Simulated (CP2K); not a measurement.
# GFN0-xTB run of AlBSiNH5 (SMILES B1[NH][AlH][SiH2]1)

Aim: the energy difference between two shapes of AlBSiNH5 at GFN0-xTB, from 2 runs. The job is set up through an ASE script.

The results are computed with CP2K 2026.2.

1 further run of the same task is left out (it didn't finish).

### Step 1. The system as given

AlBSiNH5 has 9 atoms, charge 0, and is taken as a singlet. SMILES: `B1[NH][AlH][SiH2]1`. The shape comes from GFN2-xTB, which is rough for such elements, and wasn't checked as a minimum.

Bond lengths: B1–N2 1.406 Å, N2–Al3 1.869 Å, B1–Si4 1.997 Å, Al3–Si4 2.415 Å, B1–H5 1.174 Å, N2–H6 1.014 Å, Al3–H7 1.584 Å, Si4–H8 1.486 Å, Si4–H9 1.486 Å. Some angles: B1–N2–Al3 102.9°, N2–B1–Si4 107.2°, N2–Al3–Si4 79.2°, B1–Si4–Al3 70.8°, B1–N2–H6 119.7°, Al3–N2–H6 137.4°, N2–B1–H5 121.4°, Si4–B1–H5 131.4°, N2–Al3–H7 125.3°, Si4–Al3–H7 155.6°.

### Step 2. Energy and gradient at GFN0-xTB

The input, job.py:

```python
import numpy as np
from ase import Atoms
from ase.calculators.cp2k import CP2K

atoms = Atoms(['B', 'N', 'Al', 'Si', 'H', 'H', 'H', 'H', 'H'],
              positions=[(-0.803570, 0.810470, -0.048800),
                         (-0.004210, 0.657130, -1.195460),
                         (1.151750, -0.730570, -0.714460),
                         (-0.177940, -0.530790, 1.291510),
                         (-1.656210, 1.616660, -0.001630),
                         (-0.162600, 1.251270, -2.001670),
                         (2.288000, -1.336030, -1.637050),
                         (-1.065780, -1.638630, 1.730860),
                         (0.430560, -0.099520, 2.576700)])
atoms.set_cell([11.9, 11.3, 12.6])
atoms.center()
cp2k_input = """
&FORCE_EVAL
    METHOD QUICKSTEP
    &DFT
        CHARGE 0
        MULTIPLICITY 1
        &QS
            METHOD XTB
            EPS_DEFAULT 1.0E-10
            &XTB
                GFN_TYPE 0
                CHECK_ATOMIC_CHARGES F
            &END XTB
        &END QS
        # no periodic images
        &POISSON
            PERIODIC NONE
            POISSON_SOLVER ANALYTIC
        &END POISSON
        # self-consistent field
        &SCF
            SCF_GUESS ATOMIC
            EPS_SCF 1.0E-06
            MAX_SCF 150
            ADDED_MOS 2
            &DIAGONALIZATION
                ALGORITHM STANDARD
            &END DIAGONALIZATION
            &MIXING
                METHOD DIRECT_P_MIXING
                ALPHA 0.4
            &END MIXING
            &SMEAR ON
                METHOD FERMI_DIRAC
                ELECTRONIC_TEMPERATURE [K] 300
            &END SMEAR
        &END SCF
        &PRINT
            &MOMENTS
                PERIODIC F
                REFERENCE COM
                MAX_MOMENT 1
            &END MOMENTS
            &MO ON
                ENERGIES T
                OCCUPATION_NUMBERS T
                NDIGITS 6
                &EACH
                    QS_SCF 0
                &END EACH
                ADD_LAST NUMERIC
            &END MO
            &HIRSHFELD OFF
            &END HIRSHFELD
        &END PRINT
    &END DFT
    &SUBSYS
    &END SUBSYS
&END FORCE_EVAL
"""
calc = CP2K(command="cp2k.psmp -s", label="run", inp=cp2k_input, basis_set=None, basis_set_file=None, potential_file=None, pseudo_potential=None, xc=None, cutoff=None, max_scf=None, charge=None, uks=False,
            force_eval_method=None, print_level="LOW", poisson_solver=None, stress_tensor=False)
atoms.calc = calc
e = atoms.get_potential_energy()
f = atoms.get_forces()
print(f"energy = {e:.6f} eV")
print("forces (eV/angstrom):")
for s, v in zip(atoms.get_chemical_symbols(), f):
    print(f"{s:2s} {v[0]:10.5f} {v[1]:10.5f} {v[2]:10.5f}")
```

The run is started by

```bash
$ OMP_NUM_THREADS=1 python job.py
```

The log of the run:

```text
energy = -275.997467 eV
forces (eV/angstrom):
B    -1.20882    0.86708    0.57141
N     0.28956    0.20179   -0.88905
Al    0.74074   -1.15433    0.80068
Si    0.38279   -0.41144    0.06291
H    -0.22825    0.16378    0.10612
H    -0.03490   -0.05690    0.16610
H     0.21935    0.09239   -0.56330
H     0.13088    0.36663   -0.00719
H    -0.29134   -0.06900   -0.24767
```

run.out:

```text
CP2K| version string:                                       CP2K version 2026.2
 CP2K| Input file name                                                   run.inp

 GLOBAL| Basis set file name                                           BASIS_SET
 GLOBAL| Potential file name                                           POTENTIAL
 GLOBAL| Coordinate file name                                      __STD_INPUT__
 GLOBAL| Method name                                                        CP2K
 GLOBAL| Project name                                                        run
 GLOBAL| Run type                                                   ENERGY_FORCE
 GLOBAL| FFT library                                                       FFTW3
 GLOBAL| Diagonalization library                                       ScaLAPACK
 GLOBAL| Global print level                                                  LOW
 GLOBAL| Total number of message passing processes                             1
 GLOBAL| Number of threads for this process                                    1
 GLOBAL| CPU model name                                                  UNKNOWN

 GENERATE|  Preliminary Number of Bonds generated:                             0
 GENERATE|  Achieved consistency in connectivity generation.

[... 3 lines left out ...]
 *** WARNING in qs_kind_types.F:2330 :: Information provided in the input ***
[... 5 lines left out ...]
 *** WARNING in qs_kind_types.F:2330 :: Information provided in the input ***
[... 48 lines left out ...]
  Core Hamiltonian energy:                                    -10.12726587676525
[... 1 line left out ...]
  SRB Correction energy:                                       -0.00838092896542
[... 1 line left out ...]
  Dispersion energy:                                           -0.00238813347708
[... 1 line left out ...]
  Fermi energy:                                                -0.31279812255533
[... 3 lines left out ...]
 TB_DIPOLE| Dipole type                                             non-periodic
[... 1 line left out ...]
 TB_DIPOLE| Moment [a.u.]          -0.21017056      -0.26490353       0.86965534
[... 1 line left out ...]
 TB_DIPOLE| Derivative [a.u.]       0.00000000       0.00000000       0.00000000
[... 18 lines left out ...]
 -------------------------------------------------------------------------------
 -                                                                             -
 -                                T I M I N G                                  -
 -                                                                             -
 -------------------------------------------------------------------------------
 SUBROUTINE                       CALLS  ASD         SELF TIME        TOTAL TIME
                                MAXIMUM       AVERAGE  MAXIMUM  AVERAGE  MAXIMUM
 CP2K                                 1  1.0    0.084    0.084    0.122    0.122
 qs_init_subsys                       1  2.0    0.004    0.004    0.017    0.017
 qs_forces                            1  2.0    0.000    0.000    0.011    0.011
 read_input                           1  2.0    0.006    0.006    0.009    0.009
 parser_read_line                   969  3.4    0.000    0.000    0.009    0.009
 parser_read_line_low                 6  4.2    0.008    0.008    0.008    0.008
 qs_energies                          1  3.0    0.000    0.000    0.008    0.008
 build_gfn0_xtb_matrices              2  4.0    0.004    0.004    0.005    0.005
 section_vals_parse                  24  6.0    0.001    0.001    0.003    0.003
 qs_env_setup                         1  3.0    0.000    0.000    0.003    0.003
 cp_dbcsr_plus_fm_fm_t                3  7.0    0.000    0.000    0.003    0.003
 qs_env_rebuild_pw_env                3  3.7    0.000    0.000    0.003    0.003
 pw_env_rebuild                       1  5.0    0.000    0.000    0.003    0.003
 qs_energies_init_hamiltonians        1  4.0    0.000    0.000    0.003    0.003
 -------------------------------------------------------------------------------

 -------------------------------------------------------------------------------
```

Run time: 1.3 s. Hardware: 1 thread of Arm Neoverse N1, shared host; peak memory 0.14 GiB.

### Step 3. The distorted shape

The input, cp2k_ase.py:

```python
import numpy as np
from ase import Atoms
from ase.calculators.cp2k import CP2K

atoms = Atoms(['B', 'N', 'Al', 'Si', 'H', 'H', 'H', 'H', 'H'],
              positions=[(-0.828695, 0.853781, -0.029304),
                         (-0.014140, 0.652876, -1.202191),
                         (1.219211, -0.879535, -0.777156),
                         (-0.118119, -0.538465, 1.253819),
                         (-1.603965, 1.633022, 0.029236),
                         (-0.152037, 1.276119, -2.076452),
                         (2.299472, -1.424861, -1.634828),
                         (-0.998592, -1.656701, 1.701946),
                         (0.476355, -0.051351, 2.623894)])
atoms.set_cell([11.9, 11.3, 12.7])
atoms.center()
cp2k_input = """
&FORCE_EVAL
  METHOD Quickstep
  &DFT
    ! Quickstep
    &QS
      METHOD XTB
      EPS_DEFAULT 1.0E-10
      &XTB
        GFN_TYPE 0
        CHECK_ATOMIC_CHARGES F
      &END XTB
    &END QS
    ! no periodic images
    &POISSON
      PERIODIC NONE
      POISSON_SOLVER ANALYTIC
    &END POISSON
    ! SCF settings
    &SCF
      SCF_GUESS ATOMIC
      EPS_SCF 1.0E-06
      MAX_SCF 150
      ADDED_MOS 2
      &DIAGONALIZATION
        ALGORITHM STANDARD
      &END DIAGONALIZATION
      &MIXING
        METHOD DIRECT_P_MIXING
        ALPHA 0.4
      &END MIXING
      &SMEAR ON
        METHOD FERMI_DIRAC
        ELECTRONIC_TEMPERATURE [K] 300
      &END SMEAR
    &END SCF
    &PRINT
      &MOMENTS
        PERIODIC F
        REFERENCE COM
        MAX_MOMENT 1
      &END MOMENTS
      &MO ON
        ENERGIES T
        OCCUPATION_NUMBERS T
        NDIGITS 6
        &EACH
          QS_SCF 0
        &END EACH
        ADD_LAST NUMERIC
      &END MO
      &HIRSHFELD OFF
      &END HIRSHFELD
    &END PRINT
  &END DFT
  &SUBSYS
  &END SUBSYS
&END FORCE_EVAL
"""
calculator = CP2K(command="cp2k.psmp -s", label="gas", inp=cp2k_input, basis_set=None, basis_set_file=None, potential_file=None, pseudo_potential=None, xc=None, cutoff=None, max_scf=None, charge=None, uks=False,
            force_eval_method=None, print_level="LOW", poisson_solver=None, stress_tensor=False)
atoms.calc = calculator
print("E / eV:", round(atoms.get_potential_energy(), 6))
forces = atoms.get_forces()
print(np.array2string(forces, precision=5, suppress_small=True))
print("largest force / (eV/A): %.4f" % np.linalg.norm(forces, axis=1).max())
```

The run is started by

```bash
$ OMP_NUM_THREADS=1 python cp2k_ase.py
```

The log of the run:

```text
E / eV: -275.849707
[[ 1.40576 -1.18364 -0.37557]
 [-0.15075  1.01262 -1.63432]
 [-0.93832  0.15968  1.57246]
 [ 0.45834 -0.11048  0.45575]
 [-1.55012  1.49687  0.20806]
 [ 0.16794 -1.18822  1.80823]
 [ 0.93479 -0.2531  -1.13959]
 [ 0.1829   0.44009  0.03315]
 [-0.51055 -0.37382 -0.92818]]
largest force / (eV/A): 2.1702
```

gas.out:

```text
CP2K| version string:                                       CP2K version 2026.2
 CP2K| Input file name                                                   gas.inp

 GLOBAL| Basis set file name                                           BASIS_SET
 GLOBAL| Potential file name                                           POTENTIAL
 GLOBAL| Coordinate file name                                      __STD_INPUT__
 GLOBAL| Method name                                                        CP2K
 GLOBAL| Project name                                                        gas
 GLOBAL| Run type                                                   ENERGY_FORCE
 GLOBAL| FFT library                                                       FFTW3
 GLOBAL| Diagonalization library                                       ScaLAPACK
 GLOBAL| Global print level                                                  LOW
 GLOBAL| Total number of message passing processes                             1
 GLOBAL| Number of threads for this process                                    1
 GLOBAL| CPU model name                                                  UNKNOWN

 GENERATE|  Preliminary Number of Bonds generated:                             0
 GENERATE|  Achieved consistency in connectivity generation.

[... 3 lines left out ...]
 *** WARNING in qs_kind_types.F:2330 :: Information provided in the input ***
[... 5 lines left out ...]
 *** WARNING in qs_kind_types.F:2330 :: Information provided in the input ***
[... 48 lines left out ...]
  Core Hamiltonian energy:                                    -10.11253185840240
[... 1 line left out ...]
  SRB Correction energy:                                       -0.01044004034243
[... 1 line left out ...]
  Dispersion energy:                                           -0.00237044588400
[... 1 line left out ...]
  Fermi energy:                                                -0.31638733674546
[... 3 lines left out ...]
 TB_DIPOLE| Dipole type                                             non-periodic
[... 1 line left out ...]
 TB_DIPOLE| Moment [a.u.]          -0.03304357      -0.57705742       0.68642774
[... 1 line left out ...]
 TB_DIPOLE| Derivative [a.u.]       0.00000000       0.00000000       0.00000000
[... 42 lines left out ...]
 -------------------------------------------------------------------------------
```

Wall time 1.3 s (1 thread of Arm Neoverse N1, shared host); peak memory 0.14 GiB.

### Step 4. Summary of results

Level: GFN0-xTB.

```
                                                  quantity         value
                                 first shape: total energy  -10.14272 Eh
    first shape: dipole moment (from atomic charges alone)        2.37 D
                                  first shape: HOMO energy      -9.80 eV
                                  first shape: LUMO energy      -7.62 eV
                                first shape: HOMO–LUMO gap       2.19 eV
                            first shape: dispersion energy  -6.27 kJ/mol
                             distorted shape: total energy  -10.13729 Eh
distorted shape: dipole moment (from atomic charges alone)        2.28 D
                              distorted shape: HOMO energy      -9.85 eV
                              distorted shape: LUMO energy      -7.71 eV
                            distorted shape: HOMO–LUMO gap       2.14 eV
                        distorted shape: dispersion energy  -6.22 kJ/mol
                    energy change with the atoms displaced      0.148 eV
```

What this shows: With the atoms displaced the energy rises by 0.15 eV (3.4 kcal/mol). The first shape isn't relaxed at this level, so the change isn't measured from a minimum. The dipole (first shape) comes from point charges on the atoms alone, without atomic dipoles, so it is partial. The dipole (distorted shape) comes from point charges on the atoms alone, without atomic dipoles, so it is partial.
